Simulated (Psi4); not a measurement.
# CH3AlF2O (SMILES C[O][Al]([F])[F]) at PBE/6-31G(d) (spherical functions)

Aim: the vertical ionisation energy of CH3AlF2O at PBE/6-31G* (spherical functions), from 2 runs. Input form: a Python script.

Program for the calculation: Psi4 1.11.

11 further runs of the same task are left out: 9 that didn't finish, 2 set aside as unsound or not needed.

## (1) The molecule

CH3AlF2O has 8 atoms, charge 0, and is taken as a singlet. SMILES: `C[O][Al]([F])[F]`. Geometry: relaxed at PBE0-D4/def2-TZVP.

Bond lengths: C1–O2 1.401 Å, O2–Al3 1.661 Å, Al3–F4 1.634 Å, Al3–F5 1.639 Å, C1–H6 1.095 Å, C1–H7 1.094 Å, C1–H8 1.094 Å. Angles: C1–O2–Al3 136.9°, O2–Al3–F4 119.6°, O2–Al3–F5 122.1°, F4–Al3–F5 118.3°, O2–C1–H6 112.5°, O2–C1–H7 109.7°, O2–C1–H8 109.7°, H6–C1–H7 108.4°, H6–C1–H8 108.4°, H7–C1–H8 108.1°.

## (2) Energy and forces at PBE/6-31G(d) (spherical functions)

The input, calc.py:

```python
import psi4

psi4.set_memory('1600 MB')
psi4.set_num_threads(1)
psi4.core.set_output_file('run.log', False)

mol = psi4.geometry("""
0 1
C     -0.239000     0.900700     0.881500
O     -0.459800    -0.316300     0.222600
Al     0.227600    -1.156300    -1.035300
F     -0.392600    -2.602700    -1.474500
F      1.520300    -0.581200    -1.861800
H      0.609600     1.454200     0.465200
H     -0.042800     0.715700     1.941600
H     -1.131100     1.528900     0.804800
symmetry c1
no_reorient
no_com
""")

psi4.set_options({
    'basis': '6-31G*',
    'puream': True,
    'e_convergence': 1e-09,
    'd_convergence': 1e-08,
    'scf_type': 'pk',
    'dft_radial_points': 99,
    'dft_spherical_points': 590,
})

result, w = psi4.gradient("pbe", molecule=mol, return_wfn=True)
print('gradient / Eh bohr^-1')
print(result.np.round(6))
print(f'energy = {w.energy():.10f} Eh')
for k, v in sorted(psi4.core.scalar_variables().items()):
    print(f'{k:45s} {v:18.10f}')
```

Run with:

```bash
$ python calc.py
```

run.log:

```text
[...]
  Running in c1 symmetry.
[...]
  Nuclear repulsion =  226.632056692633483
[...]
  Multiplicity = 1
[...]
  Nalpha       = 24
  Nbeta        = 24
[...]
    Number of basis functions: 80
[...]
   @RKS iter   1:  -556.55601850029893   -4.29816e-01   1.22522e-02 DIIS/ADIIS
[...]
   @RKS iter  13:  -556.93585335847661   -7.95808e-13   9.20017e-10 DIIS
[...]
    Orbital Energies [Eh]
    ---------------------
    Doubly Occupied:
       1A    -55.410705     2A    -24.236062     3A    -24.235997
       4A    -18.767573     5A     -9.938645     6A     -3.963128
       7A     -2.569879     8A     -2.564452     9A     -2.563171
      10A     -1.042878    11A     -1.034368    12A     -0.916357
      13A     -0.618499    14A     -0.446195    15A     -0.402388
      16A     -0.401646    17A     -0.395430    18A     -0.370550
      19A     -0.348776    20A     -0.342855    21A     -0.331505
      22A     -0.323931    23A     -0.256343    24A     -0.250746
[...]
  @RKS Final Energy:  -556.93585335847661
   => Energetics <=
    Nuclear Repulsion Energy =            226.6320566926334834
    One-Electron Energy =               -1224.8907716620328756
    Two-Electron Energy =                 495.7885744786952955
    DFT Exchange-Correlation Energy =     -54.4657128677724316
    Empirical Dispersion Energy =           0.0000000000000000
    VV10 Nonlocal Energy =                  0.0000000000000000
    Total Energy =                       -556.9358533584766064
[...]
 Multipole Moments:
 ------------------------------------------------------------------------------------
     Multipole            Electronic (a.u.)      Nuclear  (a.u.)        Total (a.u.)
 ------------------------------------------------------------------------------------
 L = 1.  Multiply by 2.5417464519 to convert [e a0] to [Debye]
 Dipole X            :        -14.0470620           14.0433107           -0.0037512
 Dipole Y            :         70.7723808          -70.1360513            0.6363295
 Dipole Z            :         63.2050725          -62.7468442            0.4582282
 Magnitude           :                                                    0.7841572
[...]
  -Total Gradient:
     Atom            X                  Y                   Z
    ------   -----------------  -----------------  -----------------
       1       -0.001507043238    -0.000215443955     0.001177793626
       2        0.011691989546     0.000082890950    -0.011099852045
       3       -0.003768040565     0.000681245515     0.004086539208
       4        0.005997182320     0.012953616988     0.003515585096
       5       -0.011465574711    -0.004941052445     0.007447296605
       6       -0.005834475969    -0.004595339247     0.002314607944
       7       -0.001355874296     0.000815760296    -0.007638626081
       8        0.006191800073    -0.004808633888     0.000225575247
[...]
```

On the terminal:

```text
gradient / Eh bohr^-1
[[-1.5070e-03 -2.1500e-04  1.1780e-03]
 [ 1.1692e-02  8.3000e-05 -1.1100e-02]
 [-3.7680e-03  6.8100e-04  4.0870e-03]
 [ 5.9970e-03  1.2954e-02  3.5160e-03]
 [-1.1466e-02 -4.9410e-03  7.4470e-03]
 [-5.8340e-03 -4.5950e-03  2.3150e-03]
 [-1.3560e-03  8.1600e-04 -7.6390e-03]
 [ 6.1920e-03 -4.8090e-03  2.2600e-04]]
energy = -556.9358533585 Eh
CURRENT ENERGY                                   -556.9358533585
CURRENT REFERENCE ENERGY                         -556.9358533585
DD SOLVATION ENERGY                                 0.0000000000
DFT FUNCTIONAL TOTAL ENERGY                      -556.9358533585
DFT TOTAL ENERGY                                 -556.9358533585
DFT VV10 ENERGY                                     0.0000000000
DFT XC ENERGY                                     -54.4657128678
GRID ELECTRONS ALPHA                               23.9999994779
GRID ELECTRONS BETA                                23.9999994779
GRID ELECTRONS TOTAL                               47.9999989558
NUCLEAR REPULSION ENERGY                          226.6320566926
ONE-ELECTRON ENERGY                             -1224.8907716620
PCM POLARIZATION ENERGY                             0.0000000000
PE ENERGY                                           0.0000000000
SCF ITERATION ENERGY                             -556.9358533585
SCF ITERATIONS                                     13.0000000000
SCF TOTAL ENERGY                                 -556.9358533585
TWO-ELECTRON ENERGY                               495.7885744787
XC GRID RADIAL POINTS                              99.0000000000
XC GRID SPHERICAL POINTS                          590.0000000000
XC GRID TOTAL POINTS                           445797.0000000000
```

Wall time 18 s (1 thread of Intel Xeon Platinum 8488C (Sapphire Rapids), shared host); peak memory 1.1 GiB.

## (3) The doublet cation: a single-point energy at UPBE/6-31G(d) (spherical functions)

The input, ch3alf2o.xyz:

```xyz
8
CH3AlF2O
C     -0.239000     0.900700     0.881500
O     -0.459800    -0.316300     0.222600
Al     0.227600    -1.156300    -1.035300
F     -0.392600    -2.602700    -1.474500
F      1.520300    -0.581200    -1.861800
H      0.609600     1.454200     0.465200
H     -0.042800     0.715700     1.941600
H     -1.131100     1.528900     0.804800
```

The input, run.py:

```python
import psi4

psi4.set_memory(1600000000)
psi4.set_num_threads(1)
psi4.core.set_output_file('output.dat', False)

with open('ch3alf2o.xyz') as f:
    atoms = ''.join(f.readlines()[2:])
geom = psi4.geometry('1 2\n' + atoms + 'symmetry c1')

psi4.set_options({
    'basis': '6-31G*',
    'reference': 'uks',
    'puream': True,
    'e_convergence': 1e-09,
    'd_convergence': 1e-08,
    'scf_type': 'pk',
    'dft_radial_points': 99,
    'dft_spherical_points': 590,
    'maxiter': 100,
})

E, wfn = psi4.energy('pbe', molecule=geom, return_wfn=True)
print('E =', round(E, 9))
```

Run with:

```bash
$ python run.py
```

output.dat:

```text
[...]
  Running in c1 symmetry.
[...]
  Nuclear repulsion =  226.632056692633483
[...]
  Multiplicity = 2
[...]
  Nalpha       = 24
  Nbeta        = 23
[...]
    Number of basis functions: 80
[...]
   @UKS iter   1:  -556.32951086194578   -2.03308e-01   9.31516e-03 DIIS/ADIIS
[...]
   @UKS iter  38:  -556.54197742940937   -6.82121e-13   5.07726e-09 DIIS
[...]
   @S^2 Observed:                7.519702105E-01
[...]
    Orbital Energies [Eh]
    ---------------------
    Alpha Occupied:
       1A    -55.667279     2A    -24.460201     3A    -24.459911
       4A    -19.117388     5A    -10.209212     6A     -4.217393
       7A     -2.823793     8A     -2.819304     9A     -2.817155
      10A     -1.263539    11A     -1.253555    12A     -1.245590
      13A     -0.904108    14A     -0.735756    15A     -0.706039
      16A     -0.679751    17A     -0.614538    18A     -0.586153
      19A     -0.580719    20A     -0.562164    21A     -0.560321
      22A     -0.551278    23A     -0.546446    24A     -0.536663
    Alpha Virtual:
      25A     -0.275269    26A     -0.219702    27A     -0.156833
[...]
  @UKS Final Energy:  -556.54197742940937
   => Energetics <=
    Nuclear Repulsion Energy =            226.6320566926334834
    One-Electron Energy =               -1212.7396767437271592
    Two-Electron Energy =                 483.6383156127851066
    DFT Exchange-Correlation Energy =     -54.0726729911007666
    Empirical Dispersion Energy =           0.0000000000000000
    VV10 Nonlocal Energy =                  0.0000000000000000
    Total Energy =                       -556.5419774294093713
[...]
 Multipole Moments:
 ------------------------------------------------------------------------------------
     Multipole            Electronic (a.u.)      Nuclear  (a.u.)        Total (a.u.)
 ------------------------------------------------------------------------------------
 L = 1.  Multiply by 2.5417464519 to convert [e a0] to [Debye]
 Dipole X            :          1.2847862           -1.8066638           -0.5218776
 Dipole Y            :         -5.6109645            7.5445554            1.9335910
 Dipole Z            :         -5.1592024            7.1216934            1.9624910
 Magnitude           :                                                    2.8040152
[...]
```

Standard output:

```text
E = -556.541977429
```

Run time: 46 s. Hardware: 1 thread of Intel Xeon Platinum 8488C (Sapphire Rapids), shared host; peak memory 1.1 GiB.

## (4) Results

Level: PBE/6-31G* (spherical functions).

| quantity | value |
| --- | --- |
| singlet CH3AlF2O: total energy | -556.93585 Eh |
| singlet CH3AlF2O: dipole moment | 1.99 D |
| singlet CH3AlF2O: HOMO energy | -6.82 eV |
| singlet CH3AlF2O: LUMO energy | -1.57 eV |
| singlet CH3AlF2O: HOMO–LUMO gap | 5.25 eV |
| singlet CH3AlF2O: largest force on an atom | 0.829 eV/Å |
| doublet cation: total energy | -556.54198 Eh |
| doublet cation: HOMO energy (highest over α and β) | -14.41 eV |
| doublet cation: LUMO energy (lowest over α and β) | -14.35 eV |
| doublet cation: ⟨S²⟩ | 0.752 |
| vertical ionisation energy (to the doublet cation) | 10.718 eV |

What this shows: The vertical ionisation energy comes to 10.72 eV (1034 kJ/mol). The largest force (singlet CH3AlF2O) is 0.83 eV/Å: the shape isn't a stationary point for this species at this level. −ε(HOMO) before ionisation, 6.82 eV, is 3.89 eV below this ionisation energy.
